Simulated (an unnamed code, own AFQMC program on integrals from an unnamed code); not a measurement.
# PdGe+ (doublet): AFQMC on the coupled-cluster ladder, def2-TZVP, part 2 of 2

unnamed code, Gaussian basis, and an in-house AFQMC program on its integrals; all values are calculated; def2-TZVP, frozen cores.

### 12 Phaseless AFQMC, CISD trial on UHF

It reads the integrals that the CCSD(T) run on this determinant wrote.

Run with:

```bash
$ afqmc ham --method phaseless --trial cisd --walkers 2900 --populations 20 --least-time 60 --time-step 0.005 --steps-per-block 50 --equilibration-blocks 40 --max-blocks 4000 --target-error 0.00021 --factor-cut 1e-05 --start spin_pure --seed 6896 --release-times 0.24,0.6,1.2,1.8,2.6 --release-step 0.04 --release-every 3 --taylor-order 6
```

The program printed:

```text
orbitals 70  electrons 7 6  factors 585 of 709
reference energy -2202.14243779 Eh
CCSD correlation -0.35547872 Eh in 19 cycles, weight of the determinant in the CISD state 0.8294
energy of the start -2202.493056 Eh
 block  time / (1/Eh)  mean weight  energy / Eh
     1     0.250  0.9997  -2202.493908
     2     0.500  1.0003  -2202.501963
     3     0.750  1.0001  -2202.506899
     4     1.000  1.0002  -2202.508358
     5     1.250  0.9998  -2202.509023
     6     1.500  0.9997  -2202.511806
     7     1.750  0.9999  -2202.513812
     8     2.000  0.9999  -2202.513457
     9     2.250  1.0000  -2202.515524
    10     2.500  1.0003  -2202.516019
    11     2.750  1.0001  -2202.515959
    16     4.000  0.9998  -2202.517596
    21     5.250  0.9997  -2202.518145
    26     6.500  1.0001  -2202.517616
    31     7.750  1.0000  -2202.518806
    36     9.000  0.9999  -2202.519871
    41    10.250  1.0000  -2202.516966
    46    11.500  1.0000  -2202.518887
    51    12.750  1.0003  -2202.522223
    56    14.000  0.9999  -2202.516219
    61    15.250  1.0003  -2202.519069
    66    16.500  1.0000  -2202.518537
    71    17.750  0.9998  -2202.518444
    76    19.000  1.0003  -2202.516646
    81    20.250  1.0005  -2202.517542
    86    21.500  1.0006  -2202.518206
    91    22.750  0.9998  -2202.517503
    96    24.000  0.9998  -2202.520019
   101    25.250  0.9999  -2202.514715
   106    26.500  0.9995  -2202.514857
   111    27.750  1.0005  -2202.520522
   116    29.000  1.0002  -2202.515687
   121    30.250  1.0000  -2202.515626
   126    31.500  1.0000  -2202.518401
   131    32.750  1.0002  -2202.517983
   136    34.000  0.9995  -2202.517153
   141    35.250  1.0003  -2202.517318
   146    36.500  1.0003  -2202.516444
   151    37.750  0.9996  -2202.518050
   156    39.000  0.9999  -2202.515081
   161    40.250  0.9999  -2202.520089
   166    41.500  1.0003  -2202.516419
   171    42.750  1.0000  -2202.519177
   176    44.000  0.9999  -2202.515982
   181    45.250  1.0001  -2202.517488
   186    46.500  0.9999  -2202.517129
   191    47.750  1.0000  -2202.517903
   196    49.000  1.0001  -2202.515348
   201    50.250  0.9992  -2202.514689
   206    51.500  1.0002  -2202.513382
   211    52.750  0.9995  -2202.516612
error from the spread of 20 populations
released: time / (1/Eh)  energy / Eh  error  mean overlap
  0.24  -2202.518548  0.000235  0.9979
  0.60  -2202.520105  0.000647  0.9925
  1.20  -2202.519772  0.000307  0.9874
  1.80  -2202.520276  0.000445  0.9839
  2.60  -2202.522152  0.000876  0.9724
energy -2202.517604 +/- 0.000223 Eh
```

Hardware: 1 × NVIDIA H100 80GB HBM3 with 2 threads of AMD EPYC 7R13 (Zen 3), shared host.

Energy -59933.5572 ± 0.0061 eV. Caveats: constraint bias not in the error.

### 13 Phaseless AFQMC, single-determinant trial on UHF

It reads the integrals that the CCSD(T) run on this determinant wrote.

Run with:

```bash
$ afqmc ham --method phaseless --trial hf --walkers 2900 --populations 20 --least-time 40 --time-step 0.005 --steps-per-block 20 --equilibration-blocks 160 --max-blocks 4000 --target-error 0.0010500000000000002 --factor-cut 1e-05 --start spin_pure --seed 1211 --taylor-order 6
```

The program printed:

```text
orbitals 70  electrons 7 6  factors 585 of 709
reference energy -2202.14243779 Eh
CCSD correlation -0.35547872 Eh in 19 cycles, weight of the determinant in the CISD state 0.8294
energy of the start -2202.143865 Eh
 block  time / (1/Eh)  mean weight  energy / Eh
     1     0.100  1.0021  -2202.260671
     2     0.200  1.0034  -2202.331796
     3     0.300  1.0025  -2202.372493
     4     0.400  1.0031  -2202.407638
     5     0.500  1.0021  -2202.424512
     6     0.600  1.0012  -2202.439988
     7     0.700  1.0020  -2202.453785
     8     0.800  1.0007  -2202.464455
     9     0.900  1.0007  -2202.470769
    10     1.000  1.0005  -2202.474349
    13     1.300  1.0008  -2202.485886
    25     2.500  1.0005  -2202.504152
    37     3.700  1.0001  -2202.510225
    49     4.900  0.9995  -2202.521555
    61     6.100  1.0000  -2202.517655
    73     7.300  1.0004  -2202.523511
    85     8.500  1.0005  -2202.527069
    97     9.700  1.0000  -2202.518207
   109    10.900  0.9998  -2202.511097
   121    12.100  1.0000  -2202.519441
   133    13.300  0.9998  -2202.522267
   145    14.500  0.9989  -2202.523898
   157    15.700  0.9997  -2202.522169
   169    16.900  0.9997  -2202.523446
   181    18.100  0.9997  -2202.514037
   193    19.300  1.0005  -2202.518824
   205    20.500  1.0004  -2202.538726
   217    21.700  1.0001  -2202.503415
   229    22.900  0.9997  -2202.512998
   241    24.100  0.9999  -2202.522930
   253    25.300  1.0000  -2202.513882
   265    26.500  1.0004  -2202.514685
   277    27.700  0.9999  -2202.525150
   289    28.900  0.9996  -2202.512091
   301    30.100  1.0007  -2202.512334
   313    31.300  1.0006  -2202.521457
   325    32.500  0.9997  -2202.509842
   337    33.700  0.9995  -2202.520397
   349    34.900  0.9993  -2202.526825
   361    36.100  0.9997  -2202.515112
   373    37.300  1.0008  -2202.524407
   385    38.500  1.0003  -2202.522251
   397    39.700  1.0000  -2202.511900
   409    40.900  1.0004  -2202.521269
   421    42.100  0.9994  -2202.509219
   433    43.300  1.0003  -2202.509634
   445    44.500  1.0002  -2202.529998
   457    45.700  0.9997  -2202.522181
   469    46.900  1.0006  -2202.525485
   481    48.100  0.9996  -2202.520016
   493    49.300  0.9996  -2202.526011
error from the spread of 20 populations
energy -2202.518573 +/- 0.001129 Eh
```

Energy -59933.5836 ± 0.0307 eV. Caveats: constraint bias not in the error.

### 14 AFQMC on the ladder

On the UHF determinant, counted from CCSDT(Q) (a yardstick, not exact):

| level | energy (eV) | from CCSDT(Q) (kcal/mol) | statistical error (kcal/mol) |
| --- | --- | --- | --- |
| HF | -59923.3484 | +238.03 |  |
| MP2 | -59933.4982 | +3.97 |  |
| CCSD | -59933.0215 | +14.96 |  |
| CCSD(T) | -59933.6038 | +1.54 |  |
| CCSDT(Q) | -59933.6703 | 0.00 |  |
| Phaseless AFQMC, CISD trial, step 0.005, 2900 walkers | -59933.5572 | +2.61 | 0.14 |
| Phaseless AFQMC, single-determinant trial, step 0.005, 2900 walkers | -59933.5836 | +2.00 | 0.71 |

The functionals' totals stand on their own zeros and serve differences with other points: PBE -59983.225 eV; r2SCAN -59991.797 eV; PBE0 -59983.455 eV; B3LYP -59993.441 eV; wB97M-V -59985.679 eV; B2PLYP -59974.394 eV.

### 15 Summary of results

This closing draws on all 2 parts.

```
                                                      quantity                  value
                                  CCSD(T) on UHF from CCSDT(Q)         +1.54 kcal/mol
              Phaseless AFQMC, CISD trial on UHF from CCSDT(Q)  +2.61 ± 0.14 kcal/mol
Phaseless AFQMC, single-determinant trial on UHF from CCSDT(Q)  +2.00 ± 0.71 kcal/mol
```

On UHF the phaseless walk with the CISD trial lies +2.61 kcal/mol from CCSDT(Q), 19 times its error bar. Error bars are statistical and leave out the constraint, the time step and what remains of the start. Pd carries a core potential, and spin-orbit coupling is left out.
